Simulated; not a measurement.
# PaTe (zincblende): the equilibrium volume, part 2 of 2

Aim: the volume at which the pressure of PaTe (zincblende) vanishes. The cell was built by placing the elements on the sites of a structure type; the runs don't test whether it is the stable form.

DFT PBE, scalar-relativistic, plane waves, PAW.

### Step 6. The same volume on a finer mesh

File input.yaml:

```yaml
crystal:
  lattice:
    - [0.0, 3.5030402454, 3.5030402454]
    - [3.5030402454, 0.0, 3.5030402454]
    - [3.5030402454, 3.5030402454, 0.0]
  atoms:
    - { symbol: Pa, position: [0.0, 0.0, 0.0], spin: 1.93 }
    - { symbol: Te, position: [0.25, 0.25, 0.25] }
basis:
  ecutwfc: 420
  ecutrho_ratio: 4
kpoints:
  mp_grid: { grid: [8, 8, 8] }
hamiltonian:
  xc: pbe
scf:
  occupations: { method: gaussian, width: 0.05 }
  lower_state_search: "off"
output:
  forces: true
  stress: true
  eigenvalues: true
  populations: true
magnetization:
  spin_polarized: true
checkpoint:
  read: start.run
  write: ck
  compress: false
  write_wavefunctions: false
  write_every: 100000
```

It reads its starting density from start.run, saved by an earlier run on this cell.

Command:

```sh
dft run input.yaml --threads 2 --pin off --max-ram 3072MiB --backend cpu --events-out ev --progress --plain --runs-dir out
```

What it wrote (excerpt; [...] marks lines left out):

```text
Warning: checkpoint.read: spin seed differs: saved 2c9b209b359e…, current cfd2bbad5fb0…; the loaded state replaces the seed-built initial guess (but the starting_ns of a DFT+U solve that opens without the state's occupation matrices), so the run may converge into the producing seed's [...]
checkpoint.read: the saved state is not known to keep all of this run's symmetry; the run is made under 2 of its 24 symmetry operations, on 150 k-points of its mesh in the place of 29
Warning: RAYON_NUM_THREADS=2 ignored (pool sized by the plan → 2); use --threads N
Pa: projections on atomic orbitals take those of the free atom [Xe 4f14 5d10] 5f2 6s2 6p6 6d1 7s2, of charge +0.00 (hamiltonian.pseudopotentials.projection_atoms); the dataset's partial waves leave at most 6.5e-5 of an orbital's norm unspanned inside its sphere
band count auto-derived: 24 (N_el = 29.0; filled up to band 15; 20 by the electrons, moments and atoms)
[...]
Pseudopotentials: kind: paw
Pseudopotential: Pa, paw, valence charge 13, recommended cutoff 420 eV (normal), Pa.paw
[...]
SCF converged after 13 iterations
Magnetization: 2.9357 μB (15.9678 up, 13.0322 down)
Absolute magnetization: 3.0023 μB (∫|ρ↑−ρ↓|, with the PAW one-centre terms)
Spin contamination: 0.0084 ħ² per cell (⟨S²⟩ above its minimum at these occupations)
Per-site moments (μB) at R_I (Å): [(1.7534808081967717, 1.2514102602357156), (0.012270108595132171, 1.2514102602357156)]
Free energy (F): -20627.140723 eV
[...]
E sigma→0 (E₀):  -20627.135286 eV
Entropy (-TS):   -0.010874 eV (-5.437 meV/atom)
Fermi energy:    9.259619 eV
[...]
--- Forces (eV/Å), atoms counted from 1 ---
  atom   1  Pa     0.04721100    -0.04731440     0.04731440
  atom   2  Te    -0.04720956     0.04728829    -0.04728829
[...]
--- Stress (GPa, compression-positive) ---
        0.095679       0.038292      -0.038292
        0.038296       0.095970       0.038127
       -0.038296       0.038127       0.095970
  P = ⅓ Tr σ = 0.0959 GPa (0.959 kbar)
--- Band table (eV; the first three rows and the last of 300) ---
[... band rows left out ...]
[...]
--- Löwdin populations: 2 sites ---
  site symbol       q [e]    m [muB]
     0     Pa     13.1162     2.9426
     1     Te     15.7800    -0.0787
  spilling = 0.003577 (of n_electrons = 29.000000)
```

Run time: 67 s. Hardware: 2 threads of Arm Neoverse V1, shared host; peak memory 0.81 GiB.

Result: volume 42.987 Å³/atom, pressure 0.10 GPa, a metal on this mesh, moments in the atoms' spheres Pa 1.75 μB.

### Step 7. Volume 43.159 Å³/atom

File input.yaml:

```yaml
crystal:
  lattice:
    - [0.0, 3.5077047519, 3.5077047519]
    - [3.5077047519, 0.0, 3.5077047519]
    - [3.5077047519, 3.5077047519, 0.0]
  atoms:
    - { symbol: Pa, position: [0.0, 0.0, 0.0], spin: 1.93 }
    - { symbol: Te, position: [0.25, 0.25, 0.25] }
basis:
  ecutwfc: 420
  ecutrho_ratio: 4
kpoints:
  mp_grid: { grid: [8, 8, 8] }
hamiltonian:
  xc: pbe
scf:
  occupations: { method: gaussian, width: 0.05 }
output:
  forces: true
  stress: true
  eigenvalues: true
  populations: true
magnetization:
  spin_polarized: true
```

Command:

```sh
dft run input.yaml --threads 2 --pin off --max-ram 3072MiB --backend cpu --events-out ev --progress --plain --runs-dir out
```

What it wrote (excerpt; [...] marks lines left out):

```text
Warning: RAYON_NUM_THREADS=2 ignored (pool sized by the plan → 2); use --threads N
Pa: projections on atomic orbitals take those of the free atom [Xe 4f14 5d10] 5f2 6s2 6p6 6d1 7s2, of charge +0.00 (hamiltonian.pseudopotentials.projection_atoms); the dataset's partial waves leave at most 6.5e-5 of an orbital's norm unspanned inside its sphere
band count auto-derived: 24 (N_el = 29.0; filled up to band 15; 20 by the electrons, moments and atoms)
[...]
[... 4 set-up lines as earlier in the session ...]
[...]
Crystal: 2 atoms, lattice volume = 86.318 Å³
Basis set: ecut = 420 eV, 1687 PW (Γ), exchange–correlation on 72×72×72 points (8 copies of the dense FFT grid, shifted against one another)
[...]
Absolute magnetization: 3.0070 μB (∫|ρ↑−ρ↓|, with the PAW one-centre terms)
Spin contamination: 0.0085 ħ² per cell (⟨S²⟩ above its minimum at these occupations)
Per-site moments (μB) at R_I (Å): [(1.7590864045388488, 1.2530765874498266), (0.011669473817133397, 1.2530765874498266)]
Free energy (F): -20627.140762 eV
[...]
E sigma→0 (E₀):  -20627.135425 eV
Entropy (-TS):   -0.010674 eV (-5.337 meV/atom)
Fermi energy:    9.215478 eV
[...]
--- Forces (eV/Å), atoms counted from 1 ---
  atom   1  Pa     0.04858576    -0.04858576     0.04858576
  atom   2  Te    -0.04859085     0.04859085    -0.04859085
[...]
--- Stress (GPa, compression-positive) ---
       -0.061365       0.040135      -0.040135
        0.040135      -0.061365       0.040135
       -0.040135       0.040135      -0.061365
  P = ⅓ Tr σ = -0.0614 GPa (-0.614 kbar)
--- Band table (eV; the first three rows and the last of 130) ---
[... band rows left out ...]
[...]
--- Löwdin populations: 2 sites ---
  site symbol       q [e]    m [muB]
     0     Pa     13.1099     2.9471
     1     Te     15.7865    -0.0792
  spilling = 0.003573 (of n_electrons = 29.000000)
```

Wall time 2.9 min (2 threads of Arm Neoverse V1, shared host); peak memory 0.89 GiB.

Result: volume 43.159 Å³/atom, pressure -0.06 GPa, a metal on this mesh, moments in the atoms' spheres Pa 1.76 μB.

### Step 8. Next volume: 43.091 Å³/atom

input.yaml: that of step 7 with these lines changed.

```diff
@@ -2,5 +2,5 @@
   lattice:
-    - [0.0, 3.5077047519, 3.5077047519]
-    - [3.5077047519, 0.0, 3.5077047519]
-    - [3.5077047519, 3.5077047519, 0.0]
+    - [0.0, 3.5058736152, 3.5058736152]
+    - [3.5058736152, 0.0, 3.5058736152]
+    - [3.5058736152, 3.5058736152, 0.0]
   atoms:
```

Command:

```sh
dft run input.yaml --threads 2 --pin off --max-ram 3072MiB --backend cpu --events-out ev --progress --plain --runs-dir out
```

What it wrote (excerpt; [...] marks lines left out):

```text
Warning: RAYON_NUM_THREADS=2 ignored (pool sized by the plan → 2); use --threads N
Pa: projections on atomic orbitals take those of the free atom [Xe 4f14 5d10] 5f2 6s2 6p6 6d1 7s2, of charge +0.00 (hamiltonian.pseudopotentials.projection_atoms); the dataset's partial waves leave at most 6.5e-5 of an orbital's norm unspanned inside its sphere
band count auto-derived: 24 (N_el = 29.0; filled up to band 15; 20 by the electrons, moments and atoms)
[...]
[... 4 set-up lines as earlier in the session ...]
[...]
Crystal: 2 atoms, lattice volume = 86.182 Å³
Basis set: ecut = 420 eV, 1687 PW (Γ), exchange–correlation on 72×72×72 points (8 copies of the dense FFT grid, shifted against one another)
[...]
Absolute magnetization: 3.0052 μB (∫|ρ↑−ρ↓|, with the PAW one-centre terms)
Spin contamination: 0.0085 ħ² per cell (⟨S²⟩ above its minimum at these occupations)
Per-site moments (μB) at R_I (Å): [(1.75689041341737, 1.2524224404535758), (0.011905965780256083, 1.2524224404535758)]
Free energy (F): -20627.140783 eV
[...]
E sigma→0 (E₀):  -20627.135408 eV
Entropy (-TS):   -0.010750 eV (-5.375 meV/atom)
Fermi energy:    9.232800 eV
[...]
--- Forces (eV/Å), atoms counted from 1 ---
  atom   1  Pa     0.04809299    -0.04809299     0.04809299
  atom   2  Te    -0.04809876     0.04809876    -0.04809876
[...]
--- Stress (GPa, compression-positive) ---
        0.000020       0.039395      -0.039395
        0.039395       0.000020       0.039395
       -0.039395       0.039395       0.000020
  P = ⅓ Tr σ = 0.0000 GPa (0.000 kbar)
--- Band table (eV; the first three rows and the last of 130) ---
[... band rows left out ...]
[...]
--- Löwdin populations: 2 sites ---
  site symbol       q [e]    m [muB]
     0     Pa     13.1124     2.9454
     1     Te     15.7840    -0.0790
  spilling = 0.003575 (of n_electrons = 29.000000)
```

Wall time 2.2 min (2 threads of Arm Neoverse V1, shared host); peak memory 0.9 GiB.

This gives: volume 43.091 Å³/atom, pressure 0.00 GPa, a metal on this mesh, moments in the atoms' spheres Pa 1.76 μB.

### Step 9. The volume search in one table

| step | level | mesh | relaxed | volume (Å³/atom) | pressure (GPa) |
| --- | --- | --- | --- | --- | --- |
| 2 | PBE | 4×4×4 | nothing | 47.361 | -2.77 |
| 3 | PBE | 4×4×4 | nothing | 46.485 | -2.35 |
| 4 | PBE | 4×4×4 | nothing | 44.160 | -0.90 |
| 5 | PBE | 4×4×4 | nothing | 42.987 | 0.11 |
| 6 | PBE | 8×8×8 | nothing | 42.987 | 0.10 |
| 7 | PBE | 8×8×8 | nothing | 43.159 | -0.06 |
| 8 | PBE | 8×8×8 | nothing | 43.091 | 0.00 |

How the cell compares, before and after:

| cell as typed | before | after | change |
| --- | --- | --- | --- |
| a (Å) | 5.117 | 4.958 | -3.1 % |
| b (Å) | 5.117 | 4.958 | -3.1 % |
| c (Å) | 5.117 | 4.958 | -3.1 % |
| volume (Å³/atom) | 47.361 | 43.091 | -9.0 % |
| shortest distance (Å) | 3.133 | 3.036 | -3.1 % |
| space group | F-43m | F-43m | same |

### Step 10. What came out

What follows sums up all 2 parts. Changes of volume or cell count from the first structure of part 1.

| quantity | value |
| --- | --- |
| volume | 43.091 Å³/atom |
| pressure | 0.00 GPa |
| conventional cell | a = 7.012 Å, b = 7.012 Å, c = 7.012 Å, α = 90.00°, β = 90.00°, γ = 90.00° |
| gap on the mesh | none (metal) |
| spin moments in spheres | Pa 1.76 μB |

From the first run shown, the volume went from 47.36 to 43.09 Å³/atom (-9.0 %) in 7 runs, where the pressure is zero within 0.01 GPa. No U or exact exchange acts on the open f shell of Pa, so the metal holds for this level alone. Spin–orbit coupling is left out, though the cell holds Pa; in elements this heavy it can shift levels and gaps by tenths of an eV.
